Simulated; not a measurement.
**NaZr4: further runs on a relaxed guess**

Program: an electronic-structure code. Level of theory: DFT PBE, scalar-relativistic, plane waves, PAW. These are calculated values, not measurements.

**1. The starting structure**

Symmetry: Pm-3m, No. 221, cubic system. Conventional cell: a = 5.003 Å, b = 5.003 Å, c = 5.003 Å, α = 90.00°, β = 90.00°, γ = 90.00°. Na (site symmetry m-3m) is surrounded by 6 Zr at 2.50 Å. Zr (site symmetry 4/mmm) is surrounded by 2 Na at 2.50 Å. Zr (site symmetry m-3m) is surrounded by 12 Zr at 3.54 Å.

Coordinates:

```cif
data_structure
_symmetry_space_group_name_H-M 'Pm-3m'
_symmetry_Int_Tables_number 221
_cell_length_a 5.0026
_cell_length_b 5.0026
_cell_length_c 5.0026
_cell_angle_alpha 90.000
_cell_angle_beta 90.000
_cell_angle_gamma 90.000
_cell_volume 125.20
loop_
_atom_site_label
_atom_site_type_symbol
_atom_site_symmetry_multiplicity
_atom_site_Wyckoff_symbol
_atom_site_fract_x
_atom_site_fract_y
_atom_site_fract_z
_atom_site_occupancy
Na1 Na 1 a 0.00000 0.00000 0.00000 1
Zr1 Zr 3 d 0.50000 0.00000 0.00000 1
Zr2 Zr 1 b 0.50000 0.50000 0.50000 1
```

It is the end of an earlier relaxation with the same method, from an invented guess; it needn't be the stable form of this composition. At a tolerance of 0.05 Å it has space group Pm-3m (No. 221); it has 25.04 Å³/atom, an uncorrected energy of +1.36 eV/atom over the elements.

**2. Static run: bands, density of states and charges**

input.yaml reads:

```yaml
crystal:
  lattice:
    - [5.0026107791, 0.0, 0.0]
    - [0.0, 5.0026107791, 0.0]
    - [0.0, 0.0, 5.0026107791]
  atoms:
    - { symbol: Na, position: [0.0, 0.0, 0.0] }
    - { symbol: Zr, position: [0.5, 0.0, 0.0] }
    - { symbol: Zr, position: [0.0, 0.5, 0.0] }
    - { symbol: Zr, position: [0.0, 0.0, 0.5] }
    - { symbol: Zr, position: [0.5, 0.5, 0.5] }
basis:
  ecutwfc: 420
kpoints:
  mp_grid: { grid: [8, 8, 8] }
  band_path:
    path:
      - [[0.0, 0.0, 0.0], [0.0, 0.5, 0.0], [0.5, 0.5, 0.0], [0.0, 0.0, 0.0], [0.5, 0.5, 0.5], [0.0, 0.5, 0.0]]
      - [[0.5, 0.5, 0.5], [0.5, 0.5, 0.0]]
    npoints: 14
hamiltonian:
  xc: pbe
scf:
  occupations: { method: gaussian, width: 0.1 }
  n_extra_bands: 12
output:
  forces: true
  stress: true
  eigenvalues: true
  populations: true
  dos: { projected: true, de: 0.02, nscf_kmesh: { grid: [10, 10, 10] } }
  bader: true
  write_density: true
  write_potential: true
  elf: true
  volumetric_format: npy
```

On the command line:

```console
$ dft run input.yaml --threads 1 --pin off --max-ram 2048MiB --backend cpu --events-out ev --progress --plain --runs-dir out
```

What time and memory should one allow on 1 thread of Arm Neoverse V2, shared host?

About 51 s, with a peak of 0.51 GiB.
